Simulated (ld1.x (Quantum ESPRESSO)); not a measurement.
# A TM potential for Tb, from input to tests, part 2 of 2

Do these settings give a usable potential? It is generated, then checked for transferability, scattering, ghosts and hardness.

ld1.x (Quantum ESPRESSO) 7.5; PBEsol, scalar-relativistic. Earlier steps stand in the parts before.

## 3. Transferability test

Tb.test.in

```
 &input
   title='Tb', zed=65., rel=1, dft='PBESOL', iswitch=2,
   config='[Xe] 4f9 5d0 6s1 6p0'
 /
 &test
   file_pseudo='Tb.UPF', nconf=8,
   configts(1)='4f9 5d0 6s1 6p0',
   configts(2)='4f9 5d0 6s2 6p0',
   configts(3)='4f9 5d0 6s0 6p0',
   configts(4)='4f8 5d0 6s0 6p0',
   configts(5)='4f7 5d0 6s0 6p0',
   configts(6)='4f9 5d1 6s1 6p0',
   configts(7)='4f9 5d0 6s1 6p1',
   configts(8)='4f8 5d1 6s1 6p0'
 /
```

The run is started by

```console
ld1.x < Tb.test.in > Tb.test.out
```

Tb.test.out, the pseudopotential blocks, each with the warnings that came before it:

```text
     ---------------------- Testing the pseudopotential ----------------------

     Tb
     scalar relativistic calculation

     atomic number is 65.00   valence charge is 11.00
     dft =PBESOL   lsd =0 sic =0 latt =0  beta=0.20 tr2=1.0E-14
     mesh =1263 r(mesh) =  99.54529 xmin = -7.00 dx = 0.01250

     n l     nl             e AE (Ry)        e PS (Ry)    De AE-PS (Ry)
     4 3     4F   1( 9.00)       -0.69342       -0.69339       -0.00003
     3 2     5D   1( 0.00)       -0.51242       -0.51242       -0.00000
     1 0     6S   1( 1.00)       -0.64166       -0.64166        0.00000
     2 1     6P   1( 0.00)       -0.39401       -0.39401       -0.00000

     eps = 5.1E-16  iter =  6

     Etot =  -23409.575763 Ry,  -11704.787881 Ha, -318503.503969 eV
     Etotps =  -178.411060 Ry,     -89.205530 Ha,   -2427.406131 eV

     Ekin =     277.990733 Ry,     138.995366 Ha,    3782.256598 eV
     Encl =    -246.906130 Ry,    -123.453065 Ha,   -3359.329038 eV
     Ehrt =      87.983984 Ry,      43.991992 Ha,    1197.083090 eV
     Ecxc =    -113.805182 Ry,     -56.902591 Ha,   -1548.398377 eV
     (Ecc =     -84.954907 Ry,     -42.477453 Ha,   -1155.870394 eV)
     Epseu=    -183.674465 Ry,     -91.837232 Ha,   -2499.018405 eV

     ---------------------- End of pseudopotential test ----------------------

     ---------------------- Testing the pseudopotential ----------------------

     Tb
     scalar relativistic calculation

     atomic number is 65.00   valence charge is 11.00
     dft =PBESOL   lsd =0 sic =0 latt =0  beta=0.20 tr2=1.0E-14
     mesh =1263 r(mesh) =  99.54529 xmin = -7.00 dx = 0.01250

     n l     nl             e AE (Ry)        e PS (Ry)    De AE-PS (Ry)
     4 3     4F   1( 9.00)       -0.22576       -0.22894        0.00318
     3 2     5D   1( 0.00)       -0.09690       -0.09670       -0.00020
     1 0     6S   1( 2.00)       -0.27360       -0.27354       -0.00005
     2 1     6P   1( 0.00)       -0.08480       -0.08543        0.00063

     eps = 3.8E-15  iter = 16

     Etot =  -23410.029872 Ry,  -11705.014936 Ha, -318509.682433 eV
     Etotps =  -178.865175 Ry,     -89.432587 Ha,   -2433.584675 eV
     dEtot_ae =      -0.454109 Ry
     dEtot_ps =      -0.454115 Ry,   Delta E=       0.000006 Ry

     Ekin =     277.647021 Ry,     138.823510 Ha,    3777.580158 eV
     Encl =    -251.974680 Ry,    -125.987340 Ha,   -3428.290165 eV
     Ehrt =      92.793014 Ry,      46.396507 Ha,    1262.513269 eV
     Ecxc =    -114.074236 Ry,     -57.037118 Ha,   -1552.059045 eV
     (Ecc =     -84.954907 Ry,     -42.477453 Ha,   -1155.870394 eV)
     Epseu=    -183.256293 Ry,     -91.628147 Ha,   -2493.328892 eV

     ---------------------- End of pseudopotential test ----------------------

     Warning: n=2, l=1 expected 0 nodes, found 1
     ---------------------- Testing the pseudopotential ----------------------

     Tb
     scalar relativistic calculation

     atomic number is 65.00   valence charge is 11.00
     dft =PBESOL   lsd =0 sic =0 latt =0  beta=0.20 tr2=1.0E-14
     mesh =1263 r(mesh) =  99.54529 xmin = -7.00 dx = 0.01250

     n l     nl             e AE (Ry)        e PS (Ry)    De AE-PS (Ry)
     4 3     4F   1( 9.00)       -1.23856       -1.24313        0.00458
     3 2     5D   1( 0.00)       -0.99389       -1.00125        0.00736  !
     1 0     6S   1( 0.00)       -1.04021       -1.04675        0.00654  !
     2 1     6P   1( 0.00)       -0.72765       -0.72765        0.00000

     eps = 4.6E-15  iter =  8

     Etot =  -23408.736860 Ry,  -11704.368430 Ha, -318492.090118 eV
     Etotps =  -177.569723 Ry,     -88.784861 Ha,   -2415.959157 eV
     dEtot_ae =       0.838903 Ry
     dEtot_ps =       0.841337 Ry,   Delta E=      -0.002435 Ry

     Ekin =     278.566518 Ry,     139.283259 Ha,    3790.090560 eV
     Encl =    -240.890662 Ry,    -120.445331 Ha,   -3277.484420 eV
     Ehrt =      82.785970 Ry,      41.392985 Ha,    1126.360502 eV
     Ecxc =    -113.528816 Ry,     -56.764408 Ha,   -1544.638233 eV
     (Ecc =     -84.954907 Ry,     -42.477453 Ha,   -1155.870394 eV)
     Epseu=    -184.502733 Ry,     -92.251367 Ha,   -2510.287567 eV

     ---------------------- End of pseudopotential test ----------------------

     Warning: n=1, l=0 expected 0 nodes, found 1
     Warning: n=4, l=3 expected 0 nodes, found 1
     ---------------------- Testing the pseudopotential ----------------------

     Tb
     scalar relativistic calculation

     atomic number is 65.00   valence charge is 11.00
     dft =PBESOL   lsd =0 sic =0 latt =0  beta=0.20 tr2=1.0E-14
     mesh =1263 r(mesh) =  99.54529 xmin = -7.00 dx = 0.01250

     n l     nl             e AE (Ry)        e PS (Ry)    De AE-PS (Ry)
     4 3     4F   1( 8.00)       -2.51896       -2.74417        0.22521  !
     3 2     5D   1( 0.00)       -1.81811       -1.89889        0.08078  !
     1 0     6S   1( 0.00)       -1.66302       -1.66302        0.00000
     2 1     6P   1( 0.00)       -1.25860       -1.25860        0.00000

     eps = 9.3E-16  iter =  7

     Etot =  -23406.874176 Ry,  -11703.437088 Ha, -318466.747008 eV
     Etotps =  -175.605654 Ry,     -87.802827 Ha,   -2389.236639 eV
     dEtot_ae =       2.701587 Ry
     dEtot_ps =       2.805406 Ry,   Delta E=      -0.103819 Ry

     Ekin =     265.418709 Ry,     132.709354 Ha,    3611.205502 eV
     Encl =    -221.950283 Ry,    -110.975142 Ha,   -3019.787444 eV
     Ehrt =      69.894432 Ry,      34.947216 Ha,     950.962193 eV
     Ecxc =    -111.549890 Ry,     -55.774945 Ha,   -1517.713566 eV
     (Ecc =     -84.954907 Ry,     -42.477453 Ha,   -1155.870394 eV)
     Epseu=    -177.418622 Ry,     -88.709311 Ha,   -2413.903324 eV

     ---------------------- End of pseudopotential test ----------------------

     ---------------------- Testing the pseudopotential ----------------------

     Tb
     scalar relativistic calculation

     atomic number is 65.00   valence charge is 11.00
     dft =PBESOL   lsd =0 sic =0 latt =0  beta=0.20 tr2=1.0E-14
     mesh =1263 r(mesh) =  99.54529 xmin = -7.00 dx = 0.01250

     n l     nl             e AE (Ry)        e PS (Ry)    De AE-PS (Ry)
     4 3     4F   1( 7.00)       -3.99828       -4.54221        0.54393  !
     3 2     5D   1( 0.00)       -2.75991       -2.95416        0.19425  !
     1 0     6S   1( 0.00)       -2.36491       -2.36491        0.00000
     2 1     6P   1( 0.00)       -1.87586       -1.87586        0.00000

     eps = 1.7E-16  iter =  7

     Etot =  -23403.627199 Ry,  -11701.813599 Ha, -318422.569633 eV
     Etotps =  -171.983147 Ry,     -85.991573 Ha,   -2339.949919 eV
     dEtot_ae =       5.948564 Ry
     dEtot_ps =       6.427913 Ry,   Delta E=      -0.479349 Ry

     Ekin =     245.971626 Ry,     122.985813 Ha,    3346.614459 eV
     Encl =    -199.317419 Ry,     -99.658710 Ha,   -2711.851643 eV
     Ehrt =      56.235562 Ry,      28.117781 Ha,     765.123794 eV
     Ecxc =    -109.025532 Ry,     -54.512766 Ha,   -1483.367924 eV
     (Ecc =     -84.954907 Ry,     -42.477453 Ha,   -1155.870394 eV)
     Epseu=    -165.847383 Ry,     -82.923692 Ha,   -2256.468605 eV

     ---------------------- End of pseudopotential test ----------------------

     ---------------------- Testing the pseudopotential ----------------------

     Tb
     scalar relativistic calculation

     atomic number is 65.00   valence charge is 11.00
     dft =PBESOL   lsd =0 sic =0 latt =0  beta=0.20 tr2=1.0E-14
     mesh =1263 r(mesh) =  99.54529 xmin = -7.00 dx = 0.01250

     n l     nl             e AE (Ry)        e PS (Ry)    De AE-PS (Ry)
     4 3     4F   1( 9.00)       -0.16653       -0.15735       -0.00919  !
     3 2     5D   1( 1.00)       -0.06920       -0.06830       -0.00090
     1 0     6S   1( 1.00)       -0.25536       -0.25687        0.00151
     2 1     6P   1( 0.00)       -0.08058       -0.08289        0.00231

     eps = 1.9E-15  iter = 14

     Etot =  -23409.847738 Ry,  -11704.923869 Ha, -318507.204377 eV
     Etotps =  -178.681418 Ry,     -89.340709 Ha,   -2431.084535 eV
     dEtot_ae =      -0.271975 Ry
     dEtot_ps =      -0.270358 Ry,   Delta E=      -0.001617 Ry

     Ekin =     277.564317 Ry,     138.782158 Ha,    3776.454913 eV
     Encl =    -252.852330 Ry,    -126.426165 Ha,   -3440.231208 eV
     Ehrt =      93.463702 Ry,      46.731851 Ha,    1271.638453 eV
     Ecxc =    -114.147538 Ry,     -57.073769 Ha,   -1553.056377 eV
     (Ecc =     -84.954907 Ry,     -42.477453 Ha,   -1155.870394 eV)
     Epseu=    -182.709568 Ry,     -91.354784 Ha,   -2485.890315 eV

     ---------------------- End of pseudopotential test ----------------------

     ---------------------- Testing the pseudopotential ----------------------

     Tb
     scalar relativistic calculation

     atomic number is 65.00   valence charge is 11.00
     dft =PBESOL   lsd =0 sic =0 latt =0  beta=0.20 tr2=1.0E-14
     mesh =1263 r(mesh) =  99.54529 xmin = -7.00 dx = 0.01250

     n l     nl             e AE (Ry)        e PS (Ry)    De AE-PS (Ry)
     4 3     4F   1( 9.00)       -0.32858       -0.33441        0.00583  !
     3 2     5D   1( 0.00)       -0.17156       -0.17316        0.00160
     1 0     6S   1( 1.00)       -0.33002       -0.33044        0.00042
     2 1     6P   1( 1.00)       -0.13144       -0.13160        0.00016

     eps = 3.9E-15  iter = 12

     Etot =  -23409.836245 Ry,  -11704.918123 Ha, -318507.048011 eV
     Etotps =  -178.671724 Ry,     -89.335862 Ha,   -2430.952646 eV
     dEtot_ae =      -0.260482 Ry
     dEtot_ps =      -0.260664 Ry,   Delta E=       0.000182 Ry

     Ekin =     278.041123 Ry,     139.020562 Ha,    3782.942201 eV
     Encl =    -250.837365 Ry,    -125.418683 Ha,   -3412.816213 eV
     Ehrt =      91.719817 Ry,      45.859908 Ha,    1247.911682 eV
     Ecxc =    -113.996420 Ry,     -56.998210 Ha,   -1551.000305 eV
     (Ecc =     -84.954907 Ry,     -42.477453 Ha,   -1155.870394 eV)
     Epseu=    -183.598879 Ry,     -91.799440 Ha,   -2497.990011 eV

     ---------------------- End of pseudopotential test ----------------------

     BEWARE! Errors in PS-KS equations
     Warning: n=3, l=2 expected 0 nodes, found 1
     ---------------------- Testing the pseudopotential ----------------------

     Tb
     scalar relativistic calculation

     atomic number is 65.00   valence charge is 11.00
     dft =PBESOL   lsd =0 sic =0 latt =0  beta=0.20 tr2=1.0E-14
     mesh =1263 r(mesh) =  99.54529 xmin = -7.00 dx = 0.01250

     n l     nl             e AE (Ry)        e PS (Ry)    De AE-PS (Ry)
     4 3     4F   1( 8.00)       -1.13323       -1.82743        0.69420  !
     3 2     5D   1( 1.00)       -0.61526       -1.14604        0.53079  !
     1 0     6S   1( 1.00)       -0.69272       -0.73170        0.03898  !
     2 1     6P   1( 0.00)       -0.42253       -0.42253        0.00000

     eps = 8.5E-15  iter = 24

     Etot =  -23409.229536 Ry,  -11704.614768 Ha, -318498.793315 eV
     Etotps =  -177.850620 Ry,     -88.925310 Ha,   -2419.780957 eV
     dEtot_ae =       0.346227 Ry
     dEtot_ps =       0.560440 Ry,   Delta E=      -0.214213 Ry

     Ekin =     265.080276 Ry,     132.540138 Ha,    3606.600888 eV
     Encl =    -232.522057 Ry,    -116.261029 Ha,   -3163.623756 eV
     Ehrt =      77.652036 Ry,      38.826018 Ha,    1056.509774 eV
     Ecxc =    -112.309382 Ry,     -56.154691 Ha,   -1528.046987 eV
     (Ecc =     -84.954907 Ry,     -42.477453 Ha,   -1155.870394 eV)
     Epseu=    -175.751493 Ry,     -87.875746 Ha,   -2391.220878 eV

     ---------------------- End of pseudopotential test ----------------------
```

1 test gave no usable energy difference (4f8 5d1 6s1 6p0).

Energies count from the reference configuration 4f9 5d0 6s1 6p0; the error is all-electron less pseudo. A star marks tests that logged a warning.

| valence configuration | charge | ΔE all-electron (eV) | error AE − PS (meV) |
| --- | --- | --- | --- |
| 4f9 5d0 6s2 6p0 | 0 | -6.178 | +0.1 |
| 4f9 5d0 6s0 6p0 * | +2 | 11.414 | -33 |
| 4f8 5d0 6s0 6p0 * | +3 | 36.757 | -1413 |
| 4f7 5d0 6s0 6p0 | +4 | 80.934 | -6522 |
| 4f9 5d1 6s1 6p0 | 0 | -3.700 | -22 |
| 4f9 5d0 6s1 6p1 | 0 | -3.544 | +2.5 |

## 4. Logarithmic derivatives

Taken from the files of the generation run. The phase is arctan(r·u′/u) with u = r·R, unwrapped, with energies in Ry. A pole is an energy at which the radial function vanishes at the test radius. The pseudo phase is shifted by a multiple of π to meet the all-electron one at the reference energy. Levels narrower than the energy grid can be missing from the poles. The last column is the largest difference on the grid between −1 and +1 Ry.

```tsv
channel	radius (bohr)	reference (Ry)	poles AE	poles PS	window around the reference with phases within 0.05 rad (Ry)	largest difference near zero (rad)
s	3.88	-0.64	0.17, 4.21	0.09, 1.50	below 0.4	0.508
p	3.88	-0.39	-2.28, 0.95	-2.72, 0.72, 3.24	-2.2 to 0.7	0.059
d	3.88	-0.51	-0.27, 2.47	-0.27, 2.42	below 3.8	0.036
f	3.88	-0.69	-0.69, 1.57, 4.79	-0.69, 1.61	below 2.5	0.033
```

Phases (rad) along the scan:

```csv
E (Ry),s AE,s PS,p AE,p PS
-3.00,1.393,1.391,1.395,1.395
-2.52,1.367,1.365,1.356,-1.753
-2.04,1.325,1.323,-1.767,-1.788
-1.56,1.243,1.240,-1.829,-1.838
-1.08,0.979,0.974,-1.930,-1.937
-0.60,-0.818,-0.818,-2.252,-2.255
-0.12,-1.471,-1.482,-3.898,-3.917
0.36,-1.618,-1.662,-4.536,-4.569
0.84,-1.720,-2.228,-4.689,-4.749
1.32,-1.877,-4.640,-4.775,-4.942
1.80,-2.510,-4.787,-4.861,-6.631
2.28,-4.204,-4.914,-5.017,-7.666
2.76,-4.520,-5.274,-5.770,-7.793
3.24,-4.620,-7.154,-7.416,-7.854
3.72,-4.674,-7.630,-7.678,-7.901
4.20,-4.712,-7.745,-7.766,-7.953
4.68,-4.745,-7.801,-7.814,-8.037
```

## 5. Plane-wave convergence, by spherical Bessel functions

A separate test, outside the generator: the pseudo-atom's Hamiltonian at the reference potential is diagonalised in spherical Bessel functions j_l(qr) that vanish at 20 bohr, with q² up to the cutoff.

All-electron valence levels (Ry): 6s -0.6417, 6p -0.3940, 5d -0.5124, 4f -0.6934. The lowest levels of each channel (Ry) by cutoff; the last column sums, over occupied levels, occupation times the distance from the level at 400 Ry. A positive value at high cutoff is not a bound level.

```csv
cutoff (Ry),s #1,s #2,p #1,p #2,d #1,f #1,Σ f·Δε (mRy)
8,-5.2691,-0.6410,-1.1134,-0.3938,-0.4632,-0.0761,5554.6
25,-6.9767,-0.6417,-2.6700,-0.3940,-0.5124,-0.0763,5551.7
50,-7.0356,-0.6417,-2.7353,-0.3940,-0.5124,-0.0764,5551.4
100,-7.0358,-0.6417,-2.7357,-0.3940,-0.5124,-0.0767,5548.4
180,-7.0358,-0.6417,-2.7357,-0.3940,-0.5124,-0.5606,1193.6
300,-7.0358,-0.6417,-2.7357,-0.3940,-0.5124,-0.6930,2.0
400,-7.0358,-0.6417,-2.7357,-0.3940,-0.5124,-0.6932,0.0
```

The sum stays within 10 mRy from 300 Ry and within 1 mRy only somewhere over 300 Ry. The sum leaves out empty levels, which can need more. Ghost test: ghost states, bound below the all-electron valence or empty levels of the same l: s at -95.7 eV, p at -37.2 eV.

## 6. What came out

This closing draws on all 2 parts.

```
                                                quantity                                             value
               cutoffs for 10 and 1 mRy, occupied levels                            300 Ry and over 300 Ry
                                            bound ghosts                    s at -95.73 eV, p at -37.22 eV
                            largest test error (AE − PS)  -6522 meV, for 4f7 5d0 6s0 6p0 (1 test unsolved)
largest phase difference near zero energy, channels read                                         0.508 rad
```

In words: A bound ghost (s, p) makes it unfit for use: electrons can fall into a state that the atom doesn't have. By total energies transferability is poor: the largest error is 6522 meV on 80.9 eV, for 4f7 5d0 6s0 6p0. That test lies far up in energy; among those under 40 eV, nearer to bonding, the largest error is 1413 meV. Of the tests 1 gave no usable energy difference, which is a warning in itself. The potential is very hard: the looser tolerance needs 300 Ry. The tighter tolerance needs over 300 Ry, and converged work needs a cutoff nearer that. The slowest occupied level is 4f: taken alone it needs 300 Ry to come within 1 mRy, against 8 Ry for 6s. In the s channel the atom's pole at 4.21 Ry sits lower, at 1.50 Ry, in the pseudo curve. These are tests on the free atom; a crystal test is still owed.

The calculation behind this took 2.7 s of wall time on one thread of Arm Neoverse N1. The machine was shared, so the time is rough.
